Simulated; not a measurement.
# Zr2AlN: a trial structure relaxed, part 2 of 2

Where does this trial cell of Zr2AlN go when cell and atoms are let free?

DFT PBE, scalar-relativistic, plane waves, PAW. Earlier steps stand in the parts before.

### 4 Coarse relaxation, continued

The end of the coarse run is made exact in the group found at a tolerance of 0.06 Å and reduced to its primitive cell.

input.yaml

```yaml
crystal:
  lattice:
    - [5.0919746022, 0.0, 0.0]
    - [-2.5459873011, 4.4097793609, 0.0]
    - [0.0, 0.0, 3.5473385216]
  atoms:
    - { symbol: Zr, position: [0.3333333333, 0.6666666667, 0.5] }
    - { symbol: Zr, position: [0.6666666667, 0.3333333333, 0.5] }
    - { symbol: Al, position: [0.0, 0.0, 0.5] }
    - { symbol: "N", position: [0.0, 0.0, 0.0] }
basis:
  ecutwfc: 420
kpoints:
  mp_grid: { grid: [6, 6, 6] }
hamiltonian:
  xc: pbe
scf:
  occupations: { method: gaussian, width: 0.1 }
  lower_state_search: "off"
output:
  forces: true
  stress: true
  eigenvalues: true
relax:
  adjacent_minimum: "off"
  f_tol: 0.04
  max_steps: 70
  cell: { stress_tol: 0.4 }
```

Launch:

```
$ dft run input.yaml --threads 1 --pin off --max-ram 2560MiB --backend cpu --events-out ev --progress --plain --runs-dir out
```

The log of the run (excerpt; [...] marks lines left out):

```text
Warning: RAYON_NUM_THREADS=1 ignored (pool sized by the plan → 1); use --threads N
[...]
Pseudopotentials: kind: paw
Pseudopotential: Zr, paw, valence charge 12, recommended cutoff 420 eV (normal), Zr.paw
Pseudopotential: Al, paw, valence charge 3, recommended cutoff 420 eV (normal), Al.paw
Pseudopotential: N, paw, valence charge 5, recommended cutoff 420 eV (normal), N.paw
Functional definition: PBE
[...]
Crystal: 4 atoms, lattice volume = 79.654 Å³
Basis set: ecut = 420 eV, 1565 PW (Γ), exchange–correlation on 72×72×48 points (8 copies of the dense FFT grid, shifted against one another)
Bands: 20, of which v1, the nominal top of the filled ones, is band 16 counted from 1 (15 counted from 0)
Symmetry: 24 space group operations
Space group: P6/mmm (ITA 191), of the structure as read, at distance tolerance 4.3e-5 Å
k-points: 28 of 216
[...]
  P = ⅓ Tr σ = -0.1717 GPa (-1.717 kbar)
--- Band table (eV; the first three rows and the last of 28) ---
  k-point 0: bands = ["-38.9440", "-38.7608", "-17.2231", "-17.2231", "-17.0058", "-16.8383", "-16.5378", "-16.5378", "-4.7493", "5.5369", "5.9127", "5.9700", "5.9700", "8.3793", "10.3734", "10.5669", "10.5669", "11.2383", "11.2383", "11.3881"]
[...]
--- Relaxed structure (2 steps of the walk, 2 accepted, 1 SCFs on fresh bases) ---
  F+E_penalty+E_count = -9286.01411087 eV   max|allowed force component| = 9.368e-17 eV/Å   (the final SCF, on the basis selected at the relaxed cell)
  cell:  # Å, volume = 79.8382 Å³
    - [5.09971637872595, 0.0, 0.0]
    - [-2.549858189362975, 4.4164839360722565, 1.3159241148605353e-34]
    - [0.0, 1.0585627810590468e-34, 3.5447694471610474]
  atoms:
    - { symbol: Zr, position: [0.3333333333333333, 0.6666666666666667, 0.5] }
    - { symbol: Zr, position: [0.6666666666666667, 0.3333333333333333, 0.5] }
    - { symbol: Al, position: [-5.161680751928034e-35, -1.182839284949224e-35, 0.5] }
    - { symbol: N, position: [-5.343656026535607e-35, -1.54678983416437e-35, 0.0] }
```

It took 7.3 s on 1 thread of Arm Neoverse V2, shared host; peak memory 0.36 GiB.

Relaxation path:

```csv
step,energy from step 1 (eV/cell),largest force component (eV/Å),pressure (GPa),volume (Å³)
1,0.0000,0.0000,-0.03,79.65
2,-0.0001,0.0000,-0.17,79.84
3,-0.0002,0.0000,-0.17,79.84
```

Step 1 is the start. Step 3 repeats the geometry before it on a plane-wave basis chosen anew for that cell, so its energy need not be comparable with the rows above.

|  | before | after | change |
| --- | --- | --- | --- |
| a (Å) | 5.092 | 5.100 | +0.2 % |
| b (Å) | 5.092 | 5.100 | +0.2 % |
| c (Å) | 3.547 | 3.545 | -0.1 % |
| volume (Å³/atom) | 19.91 | 19.96 | +0.2 % |
| shortest distance (Å) | 1.774 | 1.772 | -0.1 % |
| space group (0.01 Å) | P6/mmm | P6/mmm | same |

The run keeps the 24 symmetry operations of the start, so it could not have lowered the symmetry.

### 5 Spin check on a coarse mesh

input.yaml

```yaml
crystal:
  lattice:
    - [5.0997163787, 0.0, 0.0]
    - [-2.5498581894, 4.4164839361, 0.0]
    - [0.0, 0.0, 3.5447694472]
  atoms:
    - { symbol: Zr, position: [0.3333333333, 0.6666666667, 0.5], spin: 1.0 }
    - { symbol: Zr, position: [0.6666666667, 0.3333333333, 0.5], spin: 1.0 }
    - { symbol: Al, position: [0.0, 0.0, 0.5] }
    - { symbol: "N", position: [0.0, 0.0, 0.0] }
basis:
  ecutwfc: 420
kpoints:
  mp_grid: { grid: [6, 6, 6] }
hamiltonian:
  xc: pbe
scf:
  occupations: { method: gaussian, width: 0.1 }
  lower_state_search: "off"
output:
  forces: true
  stress: true
  eigenvalues: true
  populations: true
magnetization:
  spin_polarized: true
```

Launch:

```
$ dft run input.yaml --threads 1 --pin off --max-ram 2560MiB --backend cpu --events-out ev --progress --plain --runs-dir out
```

The log of the run (excerpt; [...] marks lines left out):

```text
[...]
SCF converged after 16 iterations
Magnetization: 0.0000 μB (16.0000 up, 16.0000 down)
Absolute magnetization: 0.0000 μB (∫|ρ↑−ρ↓|, with the PAW one-centre terms)
Spin contamination: 0.0000 ħ² per cell (⟨S²⟩ above its minimum at these occupations)
Per-site moments (μB) at R_I (Å): [(5.6785667388856665e-6, 1.2145330824205949), (5.678566738896223e-6, 1.2145330824205949), (-2.8097702022695105e-7, 0.731108698485), (1.0807768752644432e-6, 0.731108698485)]
Free energy (F): -9286.014111 eV
[...]
E sigma→0 (E₀):  -9286.009300 eV
Entropy (-TS):   -0.009622 eV (-2.405 meV/atom)
Fermi energy:    9.900028 eV
[...]
--- Forces (eV/Å), atoms counted from 1 ---
  atom   1  Zr    -0.00000000     0.00000000     0.00000000
  atom   2  Zr     0.00000000    -0.00000000     0.00000000
  atom   3  Al     0.00000000     0.00000000     0.00000000
  atom   4  N      0.00000000     0.00000000     0.00000000
[...]
--- Stress (GPa, compression-positive) ---
       -0.074936      -0.000000       0.000000
       -0.000000      -0.074936       0.000000
        0.000000       0.000000      -0.365297
  P = ⅓ Tr σ = -0.1717 GPa (-1.717 kbar)
--- Band table (eV; the first three rows and the last of 56) ---
  k-point 0 ↑: bands = ["-38.9440", "-38.7608", "-17.2231", "-17.2231", "-17.0058", "-16.8383", "-16.5378", "-16.5378", "-4.7493", "5.5369", "5.9127", "5.9700", "5.9700", "8.3792", "10.3734", "10.5669", "10.5669", "11.2383", "11.2383", "11.3881", "11.3881"]
[...]
--- Löwdin populations: 4 sites ---
  site symbol       q [e]    m [muB]
     0     Zr     11.7458     0.0000
     1     Zr     11.7458     0.0000
     2     Al      2.5463    -0.0000
     3      N      5.7667     0.0000
  spilling = 0.006103 (of n_electrons = 32.000000)
```

Run time: 9.1 s. Hardware: 1 thread of Arm Neoverse V2, shared host; peak memory 0.38 GiB.

By site:

```
atom  Löwdin electrons
 Zr1             11.75
 Zr2             11.75
 Al3              2.55
  N4              5.77
```

The Löwdin counts miss 0.20 of the 32 electrons, which the atomic orbitals do not span, so they are no charges.

The same cell is solved with trial moments on Zr. The largest site moment that stays is 0.00 μB and the cell's total 0.00 μB. The workflow keeps spin only above 0.25 μB on a site, so the next run goes without spin.

### 6 Final relaxation

The end of the coarse run is made exact in the group found at a tolerance of 0.06 Å and reduced to its primitive cell.

input.yaml

```yaml
crystal:
  lattice:
    - [5.0997163787, 0.0, 0.0]
    - [-2.5498581894, 4.4164839361, 0.0]
    - [0.0, 0.0, 3.5447694472]
  atoms:
    - { symbol: Zr, position: [0.3333333333, 0.6666666667, 0.5] }
    - { symbol: Zr, position: [0.6666666667, 0.3333333333, 0.5] }
    - { symbol: Al, position: [0.0, 0.0, 0.5] }
    - { symbol: "N", position: [0.0, 0.0, 0.0] }
basis:
  ecutwfc: 420
kpoints:
  mp_grid: { grid: [12, 12, 14] }
hamiltonian:
  xc: pbe
scf:
  occupations: { method: gaussian, width: 0.1 }
output:
  forces: true
  stress: true
  eigenvalues: true
  write_density: true
  write_potential: true
  elf: true
  volumetric_format: npy
relax:
  adjacent_minimum: "off"
  f_tol: 0.01
  max_steps: 80
  cell: { stress_tol: 0.05 }
```

Launch:

```
$ dft run input.yaml --threads 1 --pin off --max-ram 2560MiB --backend cpu --events-out ev --progress --plain --runs-dir out
```

The log of the run (excerpt; [...] marks lines left out):

```text
Warning: RAYON_NUM_THREADS=1 ignored (pool sized by the plan → 1); use --threads N
[...]
[... 5 set-up lines as earlier in the session ...]
[...]
Crystal: 4 atoms, lattice volume = 79.838 Å³
Basis set: ecut = 420 eV, 1565 PW (Γ), exchange–correlation on 72×72×48 points (8 copies of the dense FFT grid, shifted against one another)
Bands: 20, of which v1, the nominal top of the filled ones, is band 16 counted from 1 (15 counted from 0)
[... 2 set-up lines as earlier in the session ...]
k-points: 152 of 2016
[...]
--- Band table (eV; the first three rows and the last of 152) ---
  k-point 0: bands = ["-38.8990", "-38.7146", "-17.1828", "-17.1828", "-16.9559", "-16.7876", "-16.4943", "-16.4943", "-4.7310", "5.5647", "5.9484", "5.9890", "5.9890", "8.4131", "10.4090", "10.6039", "10.6039", "11.2786", "11.2786", "11.4340"]
[...]
--- Relaxed structure (4 steps of the walk, 4 accepted, 1 SCFs on fresh bases) ---
  F+E_penalty+E_count = -9286.01331366 eV   max|allowed force component| = 4.857e-17 eV/Å   (the final SCF, on the basis selected at the relaxed cell)
  cell:  # Å, volume = 79.6310 Å³
    - [5.097026700930483, 2.8852237318591648e-11, 0.0]
    - [-2.548513350490228, 4.414154606758961, 0.0]
    - [0.0, 0.0, 3.539301886222435]
  atoms:
    - { symbol: Zr, position: [0.33333333333333337, 0.6666666666666669, 0.5000000000000001] }
    - { symbol: Zr, position: [0.6666666666666669, 0.3333333333333333, 0.5000000000000001] }
    - { symbol: Al, position: [2.0856805292793402e-35, 3.974666097818448e-35, 0.5000000000000001] }
    - { symbol: N, position: [1.8042218210345044e-35, 3.883816587012698e-35, 0.0] }
```

It took 59 s on 1 thread of Arm Neoverse V2, shared host; peak memory 0.5 GiB.

Step by step:

```
step  energy from step 1 (eV/cell)  largest force component (eV/Å)  pressure (GPa)  volume (Å³)
   1                        0.0000                          0.0000           -0.25        79.84
   2                       -0.0003                          0.0000            0.00        79.59
   3                       -0.0004                          0.0000           -0.01        79.63
   4                       -0.0004                          0.0000            0.00        79.63
   5                       -0.0002                          0.0000            0.00        79.63
```

Step 1 is the start. Step 5 repeats the geometry before it on a plane-wave basis chosen anew for that cell, so its energy need not be comparable with the rows above.

|  | before | after | change |
| --- | --- | --- | --- |
| a (Å) | 5.100 | 5.097 | -0.1 % |
| b (Å) | 5.100 | 5.097 | -0.1 % |
| c (Å) | 3.545 | 3.539 | -0.2 % |
| volume (Å³/atom) | 19.96 | 19.91 | -0.3 % |
| shortest distance (Å) | 1.772 | 1.770 | -0.2 % |
| space group (0.01 Å) | P6/mmm | P6/mmm | same |

Forces and stress were held to the start's 24 operations: a distortion of lower symmetry was not tested.

Density in a lattice plane of the grid's cell (edges 5.10 and 5.10 Å, at 0.500 of the third edge), which holds Zr and Al.

Ten even steps from '0' (0.06 e/Å³) to '9' (4.04 e/Å³):
```
000000000000000000000000
000000000111100000000000
000000012333210000000000
000000135776420000000000
000012579998420000000000
000025898898410000000000
000137987995200000000000
000248999863100000000000
001247887521000011111100
000134443100000134443100
000111111000012578874210
000000000000136899984200
000000000000259978973100
000000000001489889852000
000000000002489997521000
000000000002467753100000
000000000001233321000000
000000000000111100000000
000000000000000000000000
000000000000000000000000
```
Columns run along the first of these edges and rows up along the second, over one cell in 24 and 20 even steps from the bottom left corner. Atoms in the plane (fractional): Zr at (0.33, 0.67), Zr at (0.67, 0.33), Al at (0.00, 0.00).

ELF in the same plane.

Values, 12 rows by 12 columns:
```
0.02 0.27 0.61 0.47 0.31 0.31 0.30 0.30 0.47 0.62 0.27 0.02
0.44 0.61 0.41 0.33 0.63 0.74 0.65 0.30 0.40 0.62 0.46 0.27
0.66 0.47 0.33 0.73 0.64 0.69 0.77 0.31 0.47 0.66 0.62 0.62
0.54 0.31 0.63 0.64 0.08 0.67 0.65 0.31 0.52 0.47 0.40 0.47
0.37 0.31 0.74 0.69 0.67 0.74 0.30 0.36 0.31 0.31 0.30 0.30
0.31 0.30 0.65 0.77 0.65 0.30 0.31 0.30 0.65 0.77 0.65 0.30
0.37 0.30 0.30 0.31 0.31 0.36 0.30 0.74 0.67 0.69 0.74 0.31
0.54 0.47 0.40 0.47 0.52 0.31 0.65 0.67 0.08 0.64 0.63 0.31
0.66 0.62 0.62 0.66 0.47 0.31 0.77 0.69 0.64 0.73 0.33 0.47
0.44 0.27 0.46 0.62 0.40 0.30 0.65 0.74 0.63 0.33 0.41 0.61
0.02 0.02 0.27 0.62 0.47 0.30 0.30 0.31 0.31 0.47 0.61 0.27
0.07 0.02 0.44 0.66 0.54 0.37 0.31 0.37 0.54 0.66 0.44 0.02
```
Columns run along the first of these edges and rows up along the second, over one cell in 12 and 12 even steps from the bottom left corner. Atoms in the plane (fractional): Zr at (0.33, 0.67), Zr at (0.67, 0.33), Al at (0.00, 0.00).

Both are smooth fields of the valence electrons: close to the nuclei they are not physical.

Maxima of ELF outside the ion cores: 0.90 on the N–Al line, 0.6 Å from N; 0.67 beside Al, off the lines to its neighbours, 1.2 Å from Al; 0.56 between the atoms, 2.3 Å from Zr.

### 7 Outcome

This closing draws on all 2 parts. Changes of volume or cell count from the first structure of part 1.

| quantity | value |
| --- | --- |
| symmetry at the end (tolerance 0.05 Å) | space group P6/mmm (No. 191) |
| conventional cell | a = 5.097 Å, b = 5.097 Å, c = 3.539 Å, α = 90.00°, β = 90.00°, γ = 120.00° |
| volume | 19.91 Å³/atom |
| energy over the elements (uncorrected; H, N, O, F and Cl as molecules) | +0.79 eV/atom |
| gap on the mesh | none (metal) |

**Reading.** The space group P6/mmm (No. 191) is kept, and the volume per atom grows by 27.9 % from the first guess. With a positive formation energy it can't be a ground state. No finished test with a distortion of lower symmetry is shown, so the end may be a saddle point. Other magnetic orders were not searched.
